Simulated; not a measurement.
**Al2InN3: a trial structure relaxed**

Aim: relax Al2InN3 from this start, MAX phase (312) type (P6_3/mmc, No. 194), and see where it ends.

Method: DFT PBE, scalar-relativistic, plane waves, PAW.

1 further run of the same task is left out (set aside as unsound or not needed).

**1. Starting point**

It takes space group P6_3/mmc (No. 194, hexagonal). The conventional cell has a = 3.048 Å, b = 3.048 Å, c = 17.572 Å, α = 90.00°, β = 90.00°, γ = 120.00°. Al (site symmetry 3m) is surrounded by 6 N at 2.08 to 2.17 Å. In (site symmetry -6m2) is surrounded by 6 N at 2.68 Å and 6 In at 3.05 Å. N (site symmetry -3m) is surrounded by 6 Al at 2.17 Å. N (site symmetry 3m) is surrounded by 3 Al at 2.08 Å and 3 In at 2.68 Å.

As a file:

```
CELL_PARAMETERS angstrom
3.04774 0.00000 0.00000
-1.52387 2.63942 0.00000
0.00000 0.00000 17.57167
ATOMIC_POSITIONS crystal
Al 0.33333 0.66667 0.92800
Al 0.66667 0.33333 0.42800
Al 0.66667 0.33333 0.07200
Al 0.33333 0.66667 0.57200
In 0.00000 0.00000 0.25000
In 0.00000 0.00000 0.75000
N 0.00000 0.00000 0.50000
N 0.00000 0.00000 0.00000
N 0.33333 0.66667 0.36500
N 0.66667 0.33333 0.86500
N 0.66667 0.33333 0.63500
N 0.33333 0.66667 0.13500
```

**2. A first look at the start**

input.yaml reads:

```yaml
crystal:
  lattice:
    - [3.0477423013, 0.0, 0.0]
    - [-1.5238711506, 2.6394222571, 0.0]
    - [0.0, 0.0, 17.5716738542]
  atoms:
    - { symbol: Al, position: [0.3333333333, 0.6666666667, 0.928] }
    - { symbol: Al, position: [0.6666666667, 0.3333333333, 0.428] }
    - { symbol: Al, position: [0.6666666667, 0.3333333333, 0.072] }
    - { symbol: Al, position: [0.3333333333, 0.6666666667, 0.572] }
    - { symbol: In, position: [0.0, 0.0, 0.25] }
    - { symbol: In, position: [0.0, 0.0, 0.75] }
    - { symbol: "N", position: [0.0, 0.0, 0.5] }
    - { symbol: "N", position: [0.0, 0.0, 0.0] }
    - { symbol: "N", position: [0.3333333333, 0.6666666667, 0.365] }
    - { symbol: "N", position: [0.6666666667, 0.3333333333, 0.865] }
    - { symbol: "N", position: [0.6666666667, 0.3333333333, 0.635] }
    - { symbol: "N", position: [0.3333333333, 0.6666666667, 0.135] }
basis:
  ecutwfc: 420
kpoints:
  mp_grid: { grid: [6, 6, 1] }
hamiltonian:
  xc: pbe
scf:
  occupations: { method: gaussian, width: 0.1 }
  lower_state_search: "off"
output:
  forces: true
  stress: true
  eigenvalues: true
```

Started as:

```
$ dft run input.yaml --threads 1 --pin off --max-ram 2560MiB --backend cpu --events-out ev --progress --plain --runs-dir out
```

What it wrote (excerpt; [...] marks lines left out):

```text
Warning: RAYON_NUM_THREADS=1 ignored (pool sized by the plan → 1); use --threads N
[...]
Pseudopotentials: kind: paw
Pseudopotential: Al, paw, valence charge 3, recommended cutoff 420 eV (normal), Al.paw
Pseudopotential: In, paw, valence charge 13, recommended cutoff 420 eV (normal), In.paw
Pseudopotential: N, paw, valence charge 5, recommended cutoff 420 eV (normal), N.paw
Functional definition: PBE
[...]
Crystal: 12 atoms, lattice volume = 141.351 Å³
Basis set: ecut = 420 eV, 2747 PW (Γ), exchange–correlation on 48×48×240 points (8 copies of the dense FFT grid, shifted against one another)
Bands: 46, of which v1, the nominal top of the filled ones, is band 34 counted from 1 (33 counted from 0)
Symmetry: 24 space group operations
[...]
Entropy (-TS):   -0.039284 eV (-3.274 meV/atom)
Fermi energy:    9.403267 eV
[...]
--- Forces (eV/Å), atoms counted from 1 ---
  atom   1  Al     0.00000000     0.00000000    -0.71153247
  atom   2  Al    -0.00000000    -0.00000000    -0.71153247
  atom   3  Al    -0.00000000    -0.00000000     0.71153247
  atom   4  Al     0.00000000     0.00000000     0.71153247
  atom   5  In     0.00000000     0.00000000     0.00000000
  atom   6  In    -0.00000000    -0.00000000     0.00000000
  atom   7  N     -0.00000000    -0.00000000     0.00000000
  atom   8  N      0.00000000    -0.00000000    -0.00000000
[...]
--- Stress (GPa, compression-positive) ---
       -7.725409      -0.000000       0.000000
       -0.000000      -7.725409       0.000000
        0.000000       0.000000     -35.856585
  P = ⅓ Tr σ = -17.1025 GPa (-171.025 kbar)
--- Band table (eV; the first three rows and the last of 7) ---
[...]
```

Run time: 3.1 s. Hardware: 1 thread of Intel Xeon Platinum 8488C (Sapphire Rapids), shared host; peak memory 0.45 GiB.

Read-out: pressure -17.1 GPa, largest force 0.71 eV/Å, gap on this mesh none (metal). With stress or forces this large, a rough relaxation on a coarse mesh goes ahead of the careful one.

(Continued in part 2 of 3.)
